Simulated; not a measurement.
# H8Os3: from a guess to a relaxed structure

The task: take a trial cell of H8Os3 to zero force and stress.

Method: DFT PBE, scalar-relativistic, plane waves, PAW.

1 further run of the same task is left out (it didn't finish).

**1. Starting point**

Symmetry: Pm-3m, No. 221, cubic system. Conventional cell: a = 4.479 Å, b = 4.479 Å, c = 4.479 Å, α = 90.00°, β = 90.00°, γ = 90.00°. H (site symmetry 4mm) is surrounded by 5 H at 0.95 to 1.34 Å and 1 Os at 1.29 Å. Around H (site symmetry m-3m) lie 6 H at 0.95 Å. H (site symmetry m-3m) has 12 Os at 3.17 Å as nearest neighbours. Os (site symmetry 4/mmm) has 2 H at 1.29 Å as nearest neighbours.

Structure file:

```xyz
11
Lattice="4.4793 0.0000 0.0000 0.0000 4.4793 0.0000 0.0000 0.0000 4.4793" Properties=species:S:1:pos:R:3 pbc="T T T"
H     0.9484    0.0000    0.0000
H     3.5309    0.0000    0.0000
H     0.0000    0.9484    0.0000
H     0.0000    3.5309    0.0000
H     0.0000    0.0000    0.9484
H     0.0000    0.0000    3.5309
H     0.0000    0.0000    0.0000
H     2.2396    2.2396    2.2396
Os    2.2396    0.0000    0.0000
Os    0.0000    2.2396    0.0000
Os    0.0000    0.0000    2.2396
```

A structure generator made this guess: random cell by space group and Wyckoff sites (Pm-3m, No. 221). The dimensions are guesses.

**2. The guess as it stands, on a coarse mesh**

File input.yaml:

```yaml
crystal:
  lattice:
    - [4.4792981, 0.0, 0.0]
    - [0.0, 4.4792981, 0.0]
    - [0.0, 0.0, 4.4792981]
  atoms:
    - { symbol: H, position: [0.21171927, 0.0, 0.0] }
    - { symbol: H, position: [0.78828073, 0.0, 0.0] }
    - { symbol: H, position: [0.0, 0.21171927, 0.0] }
    - { symbol: H, position: [0.0, 0.78828073, 0.0] }
    - { symbol: H, position: [0.0, 0.0, 0.21171927] }
    - { symbol: H, position: [0.0, 0.0, 0.78828073] }
    - { symbol: H, position: [0.0, 0.0, 0.0] }
    - { symbol: H, position: [0.5, 0.5, 0.5] }
    - { symbol: Os, position: [0.5, 0.0, 0.0] }
    - { symbol: Os, position: [0.0, 0.5, 0.0] }
    - { symbol: Os, position: [0.0, 0.0, 0.5] }
basis:
  ecutwfc: 420
kpoints:
  mp_grid: { grid: [4, 4, 4] }
hamiltonian:
  xc: pbe
scf:
  occupations: { method: gaussian, width: 0.1 }
  lower_state_search: "off"
output:
  forces: true
  stress: true
  eigenvalues: true
```

Launch:

```
$ dft run input.yaml --threads 1 --pin off --max-ram 2048MiB --backend cpu --events-out ev --progress --plain --runs-dir out
```

Log (excerpt; [...] marks lines left out):

```text
Warning: RAYON_NUM_THREADS=1 ignored (pool sized by the plan → 1); use --threads N
[...]
Pseudopotentials: kind: paw
Pseudopotential: H, paw, valence charge 1, recommended cutoff 420 eV (normal), H.paw
Pseudopotential: Os, paw, valence charge 16, recommended cutoff 420 eV (normal), Os.paw
Functional definition: PBE
[...]
Crystal: 11 atoms, lattice volume = 89.873 Å³
Basis set: ecut = 420 eV, 1791 PW (Γ), exchange–correlation on 60×60×60 points (8 copies of the dense FFT grid, shifted against one another)
Bands: 39, of which v1, the nominal top of the filled ones, is band 28 counted from 1 (27 counted from 0)
Symmetry: 48 space group operations
Space group: Pm-3m (ITA 221), of the structure as read, at distance tolerance 4.5e-5 Å
[...]
Entropy (-TS):   -0.049645 eV (-4.513 meV/atom)
Fermi energy:    11.477250 eV
[...]
--- Forces (eV/Å), atoms counted from 1 ---
  atom   1  H     -8.53712232    -0.00000000     0.00000000
  atom   2  H      8.53712232     0.00000000     0.00000000
  atom   3  H      0.00000000    -8.53712232     0.00000000
  atom   4  H     -0.00000000     8.53712232     0.00000000
  atom   5  H     -0.00000000    -0.00000000    -8.53712232
  atom   6  H      0.00000000    -0.00000000     8.53712232
  atom   7  H     -0.00000000     0.00000000    -0.00000000
  atom   8  H      0.00000000    -0.00000000    -0.00000000
[...]
--- Stress (GPa, compression-positive) ---
       57.935938      -0.000000      -0.000000
       -0.000000      57.935938       0.000000
        0.000000       0.000000      57.935938
  P = ⅓ Tr σ = 57.9359 GPa (579.359 kbar)
--- Band table (eV; the first three rows and the last of 10) ---
[...]
```

It took 2.1 s on 1 thread of Arm Neoverse V2, shared host; peak memory 0.32 GiB.

From the probe: pressure 57.9 GPa, largest force 8.54 eV/Å, gap on this mesh none (metal). A cheap, loose relaxation comes first.

(Part 1 of 3 ends here.)
